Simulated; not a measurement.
**A workflow on O2Zr (zirconia)**

We compute a series of 18 runs (HF/STO-3G, UHF/STO-3G, HF/3-21G, UHF/3-21G, PBE/def2-SVP, UPBE/def2-SVP, PBE-D3(BJ)/def2-TZVP, wB97X-V/def2-TZVP, and more) of O2Zr (zirconia). 

Program for the calculation: unnamed code.

**1. The structure to begin with**

The species is O2Zr (3 atoms), typed as a singlet with charge 0. As SMILES, `[O]=[Zr]=[O]`. The coordinates come from a PBE0-D4/def2-TZVP relaxation. The run starts from this shape.

Bond lengths: O1–Zr2 1.761 Å, Zr2–O3 1.761 Å. Angles: O1–Zr2–O3 107.9°.

**2. A geometry optimisation at HF/STO-3G (run 1)**

The input, job.yaml:

```yaml
basis:
  gaussian:
    orbitals: STO-3G
crystal:
  periodic: [false, false, false]
  atoms:
    - {symbol: O, position_ang: [0.654500, 1.252500, 0.388400]}
    - {symbol: Zr, position_ang: [0.348500, -0.481700, 0.351800]}
    - {symbol: O, position_ang: [-1.003000, -0.770800, -0.740100]}
hamiltonian:
  xc: hf
output:
  orbitals: {seedname: orbitals}
total_charge: 0
relax:
  f_tol: 0.002
```

Command:

```bash
dft run job.yaml --threads 1 --pin off --max-ram 3480MiB --events-out events.jsonl --progress --plain --runs-dir runs
```

What it wrote:

```text
Warning: RAYON_NUM_THREADS=1 ignored (pool sized by the plan → 1); use --threads N
The last accepted step is kept in runs//last_step.txt (removed where the run ends without a failure and the disk answers)
[... 45 lines left out ...]
Total energy: -99346.51926494 eV, -3650.9172434973 hartree
[... 3 lines left out ...]
Dipole moment:     0.686157    -0.948398     0.692586 e Å
```

It took 6.9 s on 1 thread of Intel Xeon Platinum 8259CL at 2.50GHz (Skylake/Cascade Lake), shared host; peak memory 0.11 GiB.

Step by step:

```csv
step,energy from the first frame kept (eV),largest force (eV/Å)
1,0.0000,0.8332
2,-0.0084,1.3412
3,-0.0274,0.1686
4,-0.0281,0.0241
5,-0.0281,0.0003
```

After the run. Bond lengths: O1–Zr2 1.760 Å, Zr2–O3 1.760 Å. Angles: O1–Zr2–O3 103.5°.

**3. Vibrational wavenumbers at HF/STO-3G (run 2)**

The input, input.yaml:

```yaml
crystal:
  periodic: [false, false, false]
  atoms:
    - {symbol: O, position_ang: [0.620910, 1.234912, 0.362575]}
    - {symbol: Zr, position_ang: [0.366497, -0.506568, 0.369964]}
    - {symbol: O, position_ang: [-0.987407, -0.728345, -0.732439]}
basis:
  gaussian: {orbitals: STO-3G}
hamiltonian: {xc: hf}
phonons: {temperatures: {t_min: 298.15, t_max: 298.15, t_step: 1}}
```

Command:

```bash
dft run input.yaml --threads 1 --pin off --max-ram 3480MiB --events-out events.jsonl --progress --plain --runs-dir runs
```

What it wrote:

```text
Warning: RAYON_NUM_THREADS=1 ignored (pool sized by the plan → 1); use --threads N
[... 45 lines left out ...]
Total energy: -99346.51926485 eV, -3650.9172434938 hartree
[... 3 lines left out ...]
Dipole moment:     0.686157    -0.948398     0.692586 e Å
Vibrations: 356.17 1102.76 1130.65 cm⁻¹, zero-point energy 0.160533 eV
```

Wall time 7.2 s (1 thread of Intel Xeon Platinum 8259CL at 2.50GHz (Skylake/Cascade Lake), shared host); peak memory 0.1 GiB.

Runs 3 to 17 aren't shown in full; the table further down has their settings and results.

**4. The harmonic vibrations at r2SCAN/def2-TZVP (core potential) (run 18)**

The input, run.yaml:

```yaml
crystal:
  periodic: [false, false, false]
  atoms:
    - {symbol: O, position_ang: [0.653362, 1.257974, 0.386759]}
    - {symbol: Zr, position_ang: [0.353778, -0.488989, 0.357127]}
    - {symbol: O, position_ang: [-1.007140, -0.768986, -0.743786]}
basis:
  gaussian:
    orbitals: def2-TZVP
total_charge: 0
hamiltonian:
  xc: {name: r2SCAN}
phonons:
  temperatures:
    t_min: 298.15
    t_max: 298.15
    t_step: 1
```

Command:

```bash
dft run run.yaml --threads 1 --pin off --max-ram 3480MiB --events-out events.jsonl --progress --plain --runs-dir runs
```

What it wrote:

```text
Warning: RAYON_NUM_THREADS=1 ignored (pool sized by the plan → 1); use --threads N
[... 7 lines left out ...]
623 factors; their error is unknown
[... 9 lines left out ...]
623 factors; their error is unknown
[... 4 lines left out ...]
623 factors; their error is unknown
[... 5 lines left out ...]
623 factors; their error is unknown
[... 4 lines left out ...]
623 factors; their error is unknown
[... 4 lines left out ...]
623 factors; their error is unknown
[... 4 lines left out ...]
623 factors; their error is unknown
[... 4 lines left out ...]
Total energy: -5376.18707048 eV, -197.5712307296 hartree
[... 3 lines left out ...]
Dipole moment:     0.823021    -1.137571     0.830735 e Å
Vibrations: 309.20 873.39 940.62 cm⁻¹, zero-point energy 0.131622 eV
```

Wall time 18 s (1 thread of Intel Xeon Platinum 8259CL at 2.50GHz (Skylake/Cascade Lake), shared host); peak memory 0.15 GiB.

**5. Overview of the runs**

```
run                                  level  walk f tol         task         temperatures  partner   energy (Eh)  dipole moment (D)  wall time
  1                              HF/STO-3G       0.002     optimise                    –     base  -3650.917243               6.53      6.9 s
  2                              HF/STO-3G           –  frequencies  (298.15, 298.15, 1)     base  -3650.917243               6.53      7.2 s
  3                             UHF/STO-3G           –       energy                    –   cation  -3650.792675                  –      3.3 s
  4                             UHF/STO-3G           –     optimise                    –   cation  -3650.808170                  –       19 s
  5                               HF/3-21G       0.002     optimise                    –     base  -3671.113619               8.51      9.6 s
  6                               HF/3-21G           –  frequencies  (298.15, 298.15, 1)     base  -3671.113619               8.51       11 s
  7                              UHF/3-21G           –       energy                    –   cation  -3670.858936                  –      8.7 s
  8                              UHF/3-21G           –     optimise                    –   cation  -3670.871833                  –       39 s
  9          PBE/def2-SVP (core potential)       0.002     optimise                    –     base   -197.298983               7.25      7.8 s
 10          PBE/def2-SVP (core potential)           –  frequencies  (298.15, 298.15, 1)     base   -197.298983               7.25      7.8 s
 11         UPBE/def2-SVP (core potential)           –       energy                    –   cation   -196.973198                  –       11 s
 12         UPBE/def2-SVP (core potential)           –     optimise                    –   cation   -196.975707                  –       31 s
 13  PBE-D3(BJ)/def2-TZVP (core potential)       0.002     optimise                    –     base   -197.494653               7.45       10 s
 14  PBE-D3(BJ)/def2-TZVP (core potential)           –  frequencies  (298.15, 298.15, 1)     base   -197.494653               7.45       11 s
 15     wB97X-V/def2-TZVP (core potential)       0.002     optimise                    –     base   -197.518581               8.24       43 s
 16     wB97X-V/def2-TZVP (core potential)           –  frequencies  (298.15, 298.15, 1)     base   -197.518581               8.24       44 s
 17      r2SCAN/def2-TZVP (core potential)       0.002     optimise                    –     base   -197.571231               7.84       18 s
 18      r2SCAN/def2-TZVP (core potential)           –  frequencies  (298.15, 298.15, 1)     base   -197.571231               7.84       18 s
```

**6. Outcome**

| quantity | value |
| --- | --- |
| run 18, r2SCAN/def2-TZVP: total energy | -197.57123 Eh |
| run 18, r2SCAN/def2-TZVP: dipole moment | 7.84 D |
| run 18, r2SCAN/def2-TZVP: largest force on an atom | 0.001 eV/Å |
| run 18, r2SCAN/def2-TZVP: lowest harmonic wavenumber | 309 cm⁻¹ |
| run 18, r2SCAN/def2-TZVP: highest harmonic wavenumber | 941 cm⁻¹ |
| run 18, r2SCAN/def2-TZVP: zero-point energy | 12.7 kJ/mol |
| vertical ionisation energy (to the doublet cation), HF/STO-3G | 3.390 eV |
| vertical ionisation energy (to the doublet cation), HF/3-21G | 6.930 eV |
| vertical ionisation energy (to the doublet cation), PBE/def2-SVP | 8.865 eV |
| adiabatic ionisation energy (to the doublet cation, no zero-point term), HF/STO-3G | 2.968 eV |
| adiabatic ionisation energy (to the doublet cation, no zero-point term), HF/3-21G | 6.579 eV |
| adiabatic ionisation energy (to the doublet cation, no zero-point term), PBE/def2-SVP | 8.797 eV |

At HF/STO-3G: the vertical ionisation energy comes to 3.39 eV (327 kJ/mol). Its partner is spin-contaminated (⟨S²⟩ = 1.14). At HF/3-21G: the vertical ionisation energy comes to 6.93 eV (669 kJ/mol). Its partner is spin-contaminated (⟨S²⟩ = 1.13). At PBE/def2-SVP: the vertical ionisation energy comes to 8.87 eV (204 kcal/mol). At HF/STO-3G: the adiabatic ionisation energy (to the doublet cation, no zero-point term) is 2.97 eV (286 kJ/mol). Totals of different functionals can't be ranked against each other. Spin contamination: run 3 ⟨S²⟩ = 1.14, run 4 ⟨S²⟩ = 1.54, run 7 ⟨S²⟩ = 1.13, run 8 ⟨S²⟩ = 1.33. All runs together took 5.1 min, the longest 44 s.
